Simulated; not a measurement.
# F3P (phosphorus trifluoride), step by step

Wanted: the energy (singlet F3P, CCSD(T)/x2c-SVPall), then the energy (doublet F, UCCSD(T)/x2c-SVPall), then a single-point energy (doublet F, UCCSD(T)/x2c-SVPall), then the energy (doublet F2P, UCCSD(T)/x2c-SVPall), then a single-point energy (doublet F2P, UCCSD(T)/x2c-SVPall) of F3P and its partners. 

The results are computed with an electronic-structure code.

## (1) The molecule

F3P has 4 atoms, charge 0, and is taken as a singlet. SMILES: `FP(F)F`. The shape is that of a PBE0-D4/def2-TZVP optimisation.

Bond lengths: F1–P2 1.572 Å, P2–F3 1.572 Å, P2–F4 1.572 Å. Angles: F1–P2–F3 97.6°, F1–P2–F4 97.6°, F3–P2–F4 97.6°.

## (2) A single-point energy at CCSD(T)/x2c-SVPall (sfX2C) (run 1)

File input.yaml:

```yaml
crystal:
  periodic: [false, false, false]
  atoms:
    - {symbol: F, position_ang: [0.834400, -0.663200, 0.874500]}
    - {symbol: P, position_ang: [-0.297500, 0.314600, 0.392300]}
    - {symbol: F, position_ang: [-1.061900, -0.696500, -0.536900]}
    - {symbol: F, position_ang: [0.525000, 1.045200, -0.730000]}
basis:
  gaussian:
    orbitals: x2c-SVPall.json
total_charge: 0
correlation:
  method: ccsd_t
scf:
  omitted_lower_state_checks: [cluster_reference]
```

The basis set x2c-SVPall is read from a file made from the Basis Set Exchange's data (not shown).

Run with:

```sh
$ dft run input.yaml --threads 1 --pin off --max-ram 2610MiB --events-out events.jsonl --progress --plain --runs-dir runs
```

Log, cut to the lines that bear on the results:

```text
Warning: RAYON_NUM_THREADS=1 ignored (pool sized by the plan → 1); use --threads N
Functional definition: HF
  name "HF"
[...]
548 factors; integrals over basis functions are off by at most 7.3e-4 eV
[...]
mean field -17411.09521026 eV, -639.8459473129 hartree, gradient 2.9e-6 eV, S^2 0.000000; 0 other end points of the search recorded, 0 dependent functions left out
8 core orbitals not correlated: weight in the atoms' cores, before any rotation towards them, 1.000 or more for the frozen orbitals, at most 0.000 for the correlated occupied ones
reference -17411.09521026 eV, -639.8459473129 hartree; 13, 13 occupied and 39, 39 virtual orbitals, 548 factors
second order -18.09409558 eV of doubles, -0.00000000 eV of singles
cycle   1  -17.95393141 eV  change    1.4e-1 eV  update   9.8e-2
[...]
cycle   9  -18.43034940 eV  change   -1.5e-5 eV  update   8.3e-6
perturbative correction -0.32623180 eV, -0.0119887974 hartree
Total energy: -17429.85179146 eV, -640.5352389582 hartree
Relativity: scalar
Checks for a lower state left out: cluster_reference
```

Run time: 1.7 s. Hardware: 1 thread of Arm Neoverse V1, shared host; peak memory 0.13 GiB.

## (3) The F atom: the energy at UCCSD(T)/x2c-SVPall (sfX2C) (run 2)

File run.yaml:

```yaml
crystal:
  periodic: [false, false, false]
  atoms:
    - {symbol: F, position_ang: [0.525000, 1.045200, -0.730000]}
basis:
  gaussian: {orbitals: x2c-SVPall.json}
correlation: {method: ccsd_t}
magnetization: {spin_polarized: true, initial_magnetization: 1}
scf: {omitted_lower_state_checks: [cluster_reference]}
```

The basis set x2c-SVPall is read from a file made from the Basis Set Exchange's data (not shown).

Run the same way, it converges to -99.52083 Eh (log not shown).

## (4) F among ghost functions: the energy at UCCSD(T)/x2c-SVPall (sfX2C, with ghost functions) (run 3)

File input.yaml:

```yaml
crystal:
  periodic: [false, false, false]
  atoms:
    - {symbol: F, position_ang: [0.525000, 1.045200, -0.730000]}
basis:
  gaussian:
    orbitals: x2c-SVPall.json
    ghost_atoms: [{symbol: F, position_ang: [0.834400, -0.663200, 0.874500]}, {symbol: P, position_ang: [-0.297500, 0.314600, 0.392300]}, {symbol: F, position_ang: [-1.061900, -0.696500, -0.536900]}]
magnetization: {spin_polarized: true, initial_magnetization: 1}
correlation: {method: ccsd_t}
scf: {omitted_lower_state_checks: [cluster_reference]}
```

The basis set x2c-SVPall is read from a file made from the Basis Set Exchange's data (not shown).

Run the same way, it converges to -99.52769 Eh (log not shown).

## (5) F2P: a single-point energy at UCCSD(T)/x2c-SVPall (sfX2C) (run 4)

File molecule.yaml:

```yaml
crystal:
  periodic: [false, false, false]
  atoms:
    - {symbol: F, position_ang: [0.834400, -0.663200, 0.874500]}
    - {symbol: P, position_ang: [-0.297500, 0.314600, 0.392300]}
    - {symbol: F, position_ang: [-1.061900, -0.696500, -0.536900]}
basis:
  gaussian:
    orbitals: x2c-SVPall.json
magnetization:
  spin_polarized: true
  initial_magnetization: 1
correlation:
  method: ccsd_t
scf:
  omitted_lower_state_checks: [cluster_reference]
```

The basis set x2c-SVPall is read from a file made from the Basis Set Exchange's data (not shown).

Run with:

```sh
$ dft run molecule.yaml --threads 1 --pin off --max-ram 2610MiB --events-out events.jsonl --progress --plain --runs-dir runs
```

Log, cut to the lines that bear on the results:

```text
Warning: RAYON_NUM_THREADS=1 ignored (pool sized by the plan → 1); use --threads N
[... 2 set-up lines as earlier in the session ...]
[...]
416 factors; integrals over basis functions are off by at most 8.9e-4 eV
[...]
mean field -14703.41531863 eV, -540.3405466269 hartree, gradient 2.9e-6 eV, S^2 0.771208; 0 other end points of the search recorded, 0 dependent functions left out
7 core orbitals not correlated: weight in the atoms' cores, before any rotation towards them, 1.000 or more for the frozen orbitals, at most 0.000 for the correlated occupied ones
reference -14703.41531863 eV, -540.3405466269 hartree; 10, 9 occupied and 29, 30 virtual orbitals, 416 factors
second order -12.54147004 eV of doubles, -0.00000000 eV of singles
cycle   1  -12.55549030 eV  change   -1.4e-2 eV  update   9.0e-2
[...]
cycle  10  -12.95610995 eV  change   -1.1e-6 eV  update   6.5e-6
perturbative correction -0.23532543 eV, -0.0086480500 hartree
Total energy: -14716.60675401 eV, -540.8253229357 hartree
Relativity: scalar
Checks for a lower state left out: cluster_reference
```

Run time: 1.3 s. Hardware: 1 thread of Arm Neoverse V1, shared host; peak memory 0.12 GiB.

## (6) F2P among ghost functions: the energy at UCCSD(T)/x2c-SVPall (sfX2C, with ghost functions) (run 5)

File run.yaml:

```yaml
crystal:
  periodic: [false, false, false]
  atoms:
    - symbol: F
      position_ang: [0.834400, -0.663200, 0.874500]
    - symbol: P
      position_ang: [-0.297500, 0.314600, 0.392300]
    - symbol: F
      position_ang: [-1.061900, -0.696500, -0.536900]
basis:
  gaussian:
    orbitals: x2c-SVPall.json
    ghost_atoms: [{symbol: F, position_ang: [0.525000, 1.045200, -0.730000]}]
magnetization: {spin_polarized: true, initial_magnetization: 1}
correlation: {method: ccsd_t}
scf: {omitted_lower_state_checks: [cluster_reference]}
```

The basis set x2c-SVPall is read from a file made from the Basis Set Exchange's data (not shown).

Run with:

```sh
$ dft run run.yaml --threads 1 --pin off --max-ram 2610MiB --events-out events.jsonl --progress --plain --runs-dir runs
```

Log, cut to the lines that bear on the results:

```text
Warning: RAYON_NUM_THREADS=1 ignored (pool sized by the plan → 1); use --threads N
[... 2 set-up lines as earlier in the session ...]
[...]
494 factors; integrals over basis functions are off by at most 7.4e-4 eV
[...]
mean field -14703.49734823 eV, -540.3435611588 hartree, gradient 2.9e-6 eV, S^2 0.775301; 0 other end points of the search recorded, 0 dependent functions left out
7 core orbitals not correlated: weight in the atoms' cores, before any rotation towards them, 1.000 or more for the frozen orbitals, at most 0.000 for the correlated occupied ones
reference -14703.49734823 eV, -540.3435611588 hartree; 10, 9 occupied and 43, 44 virtual orbitals, 494 factors
second order -12.60058343 eV of doubles, -0.00000000 eV of singles
cycle   1  -12.61367247 eV  change   -1.3e-2 eV  update   9.1e-2
[...]
cycle  10  -13.02675420 eV  change    6.2e-6 eV  update   1.7e-5
perturbative correction -0.24373231 eV, -0.0089569973 hartree
Total energy: -14716.76783474 eV, -540.8312425431 hartree
Relativity: scalar
Checks for a lower state left out: cluster_reference
```

Run time: 3.9 s. Hardware: 1 thread of Arm Neoverse V1, shared host; peak memory 0.2 GiB.

## (7) Results

| quantity | value |
| --- | --- |
| run 1, CCSD(T)/x2c-SVPall: total energy | -640.53524 Eh |
| run 1, CCSD(T)/x2c-SVPall: correlation energy (8 core orbitals frozen) | -689.3 mEh |
| run 1, CCSD(T)/x2c-SVPall: (T) correction | -11.99 mEh |
| run 1, CCSD(T)/x2c-SVPall: T1 diagnostic | 0.013 |
| F atom: total energy | -99.52083 Eh |
| F atom: correlation energy (1 core orbital frozen) | -150.8 mEh |
| F atom: (T) correction | -0.91 mEh |
| F atom: ⟨S²⟩ | 0.752 |
| F atom: T1 diagnostic | 0.003 |
| F among ghost functions: total energy | -99.52769 Eh |
| F among ghost functions: correlation energy (1 core orbital frozen) | -154.8 mEh |
| F among ghost functions: (T) correction | -1.21 mEh |
| F among ghost functions: ⟨S²⟩ | 0.753 |
| F among ghost functions: T1 diagnostic | 0.007 |
| F2P: total energy | -540.82532 Eh |
| F2P: correlation energy (7 core orbitals frozen) | -484.8 mEh |
| F2P: (T) correction | -8.65 mEh |
| F2P: ⟨S²⟩ | 0.771 |
| F2P: T1 diagnostic | 0.016 |
| F2P among ghost functions: total energy | -540.83124 Eh |
| F2P among ghost functions: correlation energy (7 core orbitals frozen) | -487.7 mEh |
| F2P among ghost functions: (T) correction | -8.96 mEh |
| F2P among ghost functions: ⟨S²⟩ | 0.775 |
| F2P among ghost functions: T1 diagnostic | 0.017 |
| interaction energy of the rigid parts F and F2P (parts in their own basis) | -5.145 eV |
| interaction energy of the rigid parts F and F2P (parts in the whole basis, counterpoise) | -4.798 eV |

What this shows: The interaction energy of the rigid parts F and F2P (parts in their own basis) is −5.15 eV (−119 kcal/mol): the parts attract. The interaction energy of the rigid parts F and F2P (parts in the whole basis, counterpoise) is −4.80 eV (−111 kcal/mol): the parts attract. The basis-set superposition error is 33.5 kJ/mol. The triples (run 1, CCSD(T)/x2c-SVPall) make up 1.7 % of the correlation energy. The triples (F atom) make up 0.6 % of the correlation energy. The triples (F among ghost functions) make up 0.8 % of the correlation energy.
